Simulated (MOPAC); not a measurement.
**C2H3NSSe (SMILES N#CSC[SeH]) at PM6-DH2**

What is the electrostatic solvation energy at fixed shape (COSMO, benzene) of C2H3NSSe at PM6-DH2? 

Program for the calculation: MOPAC 23.2.5.

5 further runs of the same task are left out: 1 that didn't finish, 4 set aside as unsound or not needed.

## 1. The structure to begin with

The species is C2H3NSSe (8 atoms), meant as a singlet with charge 0. As SMILES, `N#CSC[SeH]`. The shape comes from GFN2-xTB, which is rough for such elements, and wasn't checked as a minimum. This is one conformer, not always the lowest.

Bond lengths: N1–C2 1.145 Å, C2–S3 1.679 Å, S3–C4 1.831 Å, C4–Se5 1.975 Å, C4–H6 1.089 Å, C4–H7 1.089 Å, Se5–H8 1.450 Å. Angles: N1–C2–S3 178.9°, C2–S3–C4 97.4°, S3–C4–Se5 115.4°, S3–C4–H6 105.9°, S3–C4–H7 109.0°, Se5–C4–H6 109.2°, Se5–C4–H7 106.8°, C4–Se5–H8 94.7°, H6–C4–H7 110.6°.

## 2. Energy and gradient at PM6-DH2

Input file mol.xyz:

```xyz
8
C2H3NSSe
N     -0.402010    -1.991570     2.008130
C     -0.743100    -1.476390     1.044110
S     -1.230040    -0.692880    -0.358640
C     -0.167720     0.788010    -0.184330
Se     1.757110     0.494090    -0.514590
H     -0.546940     1.512860    -0.902870
H     -0.257910     1.172510     0.830980
H      1.590610     0.193360    -1.922780
```

Input file c2h3nsse.mop:

```
PM6-DH2 1SCF SCFCRT=1D-9 GRADIENTS AUX(PRECISION=6) T=10M THREADS=1
C2H3NSSe

N  -0.40201 1 -1.99157 1  2.00813 1
C  -0.74310 1 -1.47639 1  1.04411 1
S  -1.23004 1 -0.69288 1 -0.35864 1
C  -0.16772 1  0.78801 1 -0.18433 1
Se  1.75711 1  0.49409 1 -0.51459 1
H  -0.54694 1  1.51286 1 -0.90287 1
H  -0.25791 1  1.17251 1  0.83098 1
H   1.59061 1  0.19336 1 -1.92278 1
```

Started as:

```bash
$ obabel mol.xyz -omop -xk "PM6-DH2 1SCF SCFCRT=1D-9 GRADIENTS AUX(PRECISION=6) T=10M THREADS=1" -O c2h3nsse.mop
$ mopac c2h3nsse.mop
```

c2h3nsse.out (excerpt; [...] marks lines left out):

```text
MOPAC v23.2.5
PM6-DH2 CALCULATION RESULTS
[...]
           Empirical Formula: C2 H3 N S Se  =     8 atoms
      MOLECULAR POINT GROUP   :   C1
[...]
          *                 WARNING                   *
          *                                           *
[...]
          *              END OF WARNING               *
          *                                           *
[...]
     SCF FIELD WAS ACHIEVED
[...]
          FINAL HEAT OF FORMATION =         51.60352 KCAL/MOL =     215.90912 KJ/MOL
          COSMO AREA              =        134.71 SQUARE ANGSTROMS
          COSMO VOLUME            =        126.88 CUBIC ANGSTROMS
          GRADIENT NORM           =         51.58600          =       18.23841 PER ATOM
          IONIZATION POTENTIAL    =          8.961513 EV
          HOMO LUMO ENERGIES (EV) =         -8.962 -0.689
          NO. OF FILLED LEVELS    =         14
          MOLECULAR WEIGHT        =        152.0724         POINT GROUP:  C1
[...]
                             CARTESIAN COORDINATES
   1    N       -0.402010000    -1.991570000     2.008130000
   2    C       -0.743100000    -1.476390000     1.044110000
   3    S       -1.230040000    -0.692880000    -0.358640000
   4    C       -0.167720000     0.788010000    -0.184330000
   5   Se        1.757110000     0.494090000    -0.514590000
   6    H       -0.546940000     1.512860000    -0.902870000
   7    H       -0.257910000     1.172510000     0.830980000
   8    H        1.590610000     0.193360000    -1.922780000
           Empirical Formula: C2 H3 N S Se  =     8 atoms
      MOLECULAR POINT GROUP   :   C1
[...]
              NET ATOMIC CHARGES AND DIPOLE CONTRIBUTIONS
  ATOM NO.   TYPE          CHARGE      No. of ELECS.   s-Pop       p-Pop       d-Pop
    1          N          -0.142975        5.1430     1.79759     3.34539
    2          C          -0.035670        4.0357     1.15483     2.88084
    3          S           0.129551        5.8704     1.92302     3.81780     0.12963
    4          C          -0.434857        4.4349     1.12187     3.31299
    5         Se           0.006763        5.9932     1.98570     4.00754
    6          H           0.189300        0.8107     0.81070
    7          H           0.197922        0.8021     0.80208
    8          H           0.089966        0.9100     0.91003
 DIPOLE           X         Y         Z       TOTAL
 POINT-CHG.    -0.010     2.133    -2.275     3.119
 HYBRID        -0.327     0.280    -0.705     0.826
 SUM           -0.337     2.414    -2.979     3.849
[...]
 * JOB ENDED NORMALLY *
[...]
```

Wall time 0.04 s (1 thread of Arm Neoverse N1, shared host).

## 3. Energy and forces at PM6-DH2 (COSMO benzene)

Edit mol.xyz of step 2 so:

```diff
@@ -1,3 +1,3 @@
 8
-C2H3NSSe
+PM6-DH2 gradient
 N     -0.402010    -1.991570     2.008130
```

Input file input.mop:

```
EPS=2.27 SCFCRT=1D-9 GRADIENTS 1SCF PM6-DH2 THREADS=1 AUX(PRECISION=6)
PM6-DH2 gradient

N  -0.40201 1 -1.99157 1  2.00813 1
C  -0.74310 1 -1.47639 1  1.04411 1
S  -1.23004 1 -0.69288 1 -0.35864 1
C  -0.16772 1  0.78801 1 -0.18433 1
Se  1.75711 1  0.49409 1 -0.51459 1
H  -0.54694 1  1.51286 1 -0.90287 1
H  -0.25791 1  1.17251 1  0.83098 1
H   1.59061 1  0.19336 1 -1.92278 1
```

Started as:

```bash
$ obabel mol.xyz -omop -xk "EPS=2.27 SCFCRT=1D-9 GRADIENTS 1SCF PM6-DH2 THREADS=1 AUX(PRECISION=6)" -O input.mop
$ mopac input.mop
```

input.out (excerpt; [...] marks lines left out):

```text
MOPAC v23.2.5
PM6-DH2 CALCULATION RESULTS
[...]
           Empirical Formula: C2 H3 N S Se  =     8 atoms
      MOLECULAR POINT GROUP   :   C1
[...]
          *                 WARNING                   *
          *                                           *
[...]
          *              END OF WARNING               *
          *                                           *
[...]
     SCF FIELD WAS ACHIEVED
[...]
          FINAL HEAT OF FORMATION =         48.69220 KCAL/MOL =     203.72816 KJ/MOL
          VAN DER WAALS AREA      =        134.71 SQUARE ANGSTROMS
          DIELECTRIC ENERGY       =         -0.13627 EV
          COSMO AREA              =        134.71 SQUARE ANGSTROMS
          COSMO VOLUME            =        126.88 CUBIC ANGSTROMS
          GRADIENT NORM           =         54.36907          =       19.22237 PER ATOM
          IONIZATION POTENTIAL    =          8.922342 EV
          HOMO LUMO ENERGIES (EV) =         -8.922 -0.691
          NO. OF FILLED LEVELS    =         14
          MOLECULAR WEIGHT        =        152.0724         POINT GROUP:  C1
[...]
              NET ATOMIC CHARGES AND DIPOLE CONTRIBUTIONS
  ATOM NO.   TYPE          CHARGE      No. of ELECS.   s-Pop       p-Pop       d-Pop
    1          N          -0.187757        5.1878     1.79790     3.38985
    2          C          -0.004112        4.0041     1.15567     2.84844
    3          S           0.122162        5.8778     1.92305     3.82461     0.13018
    4          C          -0.433582        4.4336     1.12344     3.31015
    5         Se          -0.006676        6.0067     1.98551     4.02117
    6          H           0.199905        0.8001     0.80009
    7          H           0.205317        0.7947     0.79468
    8          H           0.104743        0.8953     0.89526
 DIPOLE           X         Y         Z       TOTAL
 POINT-CHG.    -0.031     2.468    -2.656     3.626
 HYBRID        -0.354     0.239    -0.705     0.824
 SUM           -0.385     2.707    -3.361     4.333
[...]
 * JOB ENDED NORMALLY *
[...]
```

Wall time 0.06 s (1 thread of Arm Neoverse N1, shared host).

## 4. Outcome

At PM6-DH2:

| quantity | value |
| --- | --- |
| gas phase: dipole moment | 3.85 D |
| gas phase: HOMO energy | -8.96 eV |
| gas phase: LUMO energy | -0.69 eV |
| gas phase: HOMO–LUMO gap | 8.27 eV |
| gas phase: heat of formation at this unrelaxed shape | 51.6 kcal/mol |
| gas phase: largest force on an atom | 1.294 eV/Å |
| COSMO, benzene: dipole moment | 4.33 D |
| COSMO, benzene: HOMO energy | -8.92 eV |
| COSMO, benzene: LUMO energy | -0.69 eV |
| COSMO, benzene: HOMO–LUMO gap | 8.23 eV |
| COSMO, benzene: heat of formation at this unrelaxed shape | 48.7 kcal/mol |
| COSMO, benzene: largest force on an atom | 1.358 eV/Å |
| energy change from gas to solvent at fixed shape | -0.126 eV |

The solvent model (COSMO, benzene) lowers the energy by 0.13 eV (−2.9 kcal/mol) at the same shape. It holds the electrostatic part alone, without cavity or dispersion terms. The largest force (COSMO, benzene) is 1.36 eV/Å: the shape isn't a stationary point for this species at this level. The largest force (gas phase) is 1.29 eV/Å: the shape isn't a stationary point for this species at this level.
